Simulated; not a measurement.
# C3N2: from a guess to a relaxed structure, part 4 of 4

The task: take a trial cell of C3N2 to zero force and stress.

DFT PBE, scalar-relativistic, plane waves, PAW. The steps go on from the part before.

### Step 7. Changing settings: xc_grid 1, mp_grid.grid [15, 15, 15], dispersion d4

File input.yaml:

```yaml
crystal:
  lattice:
    - [2.1241874578, 1.2264002005, 2.4753729748]
    - [-2.1241874578, 1.2264002005, 2.4753729748]
    - [0.0, -2.4528004011, 2.4753729748]
  atoms:
    - { symbol: C, position: [0.5, 0.150379438, 0.849620562] }
    - { symbol: C, position: [0.849620562, 0.5, 0.150379438] }
    - { symbol: C, position: [0.150379438, 0.849620562, 0.5] }
    - { symbol: "N", position: [0.1680451525, 0.1680451525, 0.1680451525] }
    - { symbol: "N", position: [0.8319548475, 0.8319548475, 0.8319548475] }
basis:
  ecutwfc: 420
  xc_grid: 1
kpoints:
  mp_grid: { grid: [15, 15, 15] }
hamiltonian:
  xc: pbe
  dispersion: d4
scf:
  occupations: { method: gaussian, width: 0.1 }
output:
  forces: true
  eigenvalues: true
  stress: true
```

Run with:

```console
$ dft run input.yaml --threads 1 --pin off --max-ram 2560MiB --backend cpu --events-out ev --progress --plain --runs-dir out
```

What it wrote, cut to the lines that bear on the results:

```text
Warning: RAYON_NUM_THREADS=1 ignored (pool sized by the plan → 1); use --threads N
[...]
Pseudopotentials: kind: paw
Pseudopotential: C, paw, valence charge 4, recommended cutoff 420 eV (normal), C.paw
Pseudopotential: N, paw, valence charge 5, recommended cutoff 420 eV (normal), N.paw
Functional definition: PBE
[...]
Crystal: 5 atoms, lattice volume = 38.692 Å³
Basis set: ecut = 420 eV, 753 PW (Γ)
[...]
  atom   5  N      0.00000000     0.00000000    -0.02075198
[...]
--- Stress (GPa, compression-positive) ---
       -3.616927      -0.000000      -0.000000
       -0.000000      -3.616927      -0.000000
       -0.000000      -0.000000      -3.521628
  P = ⅓ Tr σ = -3.5852 GPa (-35.852 kbar)
--- Band table (eV; the first three rows and the last of 344) ---
  k-point 0: bands = ["-14.3859", "-9.8922", "-5.1657", "-5.1657", "-1.5330", "-1.5330", "3.1121", "3.2950", "5.0049", "7.1390", "7.1390", "9.4937", "9.4937", "15.7462", "16.7930", "16.7930"]
[...]
```

Run time: 19 s. Hardware: 1 thread of Arm Neoverse V1, shared host; peak memory 0.47 GiB.

| run | ending | energy change | pressure (GPa) | gap (eV) | force (eV/Å) | cycles | time |
| --- | --- | --- | --- | --- | --- | --- | --- |
| step 6 | converged | 0 | 0.0 | 0.00 | 0.00 | - | 89 s |
| variant | converged | -187.0 meV/atom (offset of the dispersion model) | -3.6 | 0.00 | 0.02 | 6 | 19 s |

Changing the numerical grids, k-point mesh and dispersion term moves the energy by -187.0 meV/atom, and the pressure goes from 0.0 to -3.6 GPa and the largest force goes from 0.00 to 0.02 eV/Å.

### Step 8. Outcome

This closing draws on all 4 parts. Changes of volume or cell count from the first structure of part 1.

| quantity | value |
| --- | --- |
| symmetry at the end (tolerance 0.05 Å) | space group R32 (No. 155) |
| conventional cell | a = 4.248 Å, b = 4.248 Å, c = 7.426 Å, α = 90.00°, β = 90.00°, γ = 120.00° |
| volume | 7.74 Å³/atom |
| energy over the elements (uncorrected; H, N, O, F and Cl as molecules) | +1.78 eV/atom |
| gap on the mesh | none (metal) |

What this shows: The space group R32 (No. 155) is kept, and the volume per atom shrinks by 24.9 % from the first guess. With a positive formation energy it can't be a ground state. No finished test with a distortion of lower symmetry is shown, so the end may be a saddle point. Some metallic runs here have no spin polarisation while others do, so their energies compare only roughly. Other magnetic orders were not searched.
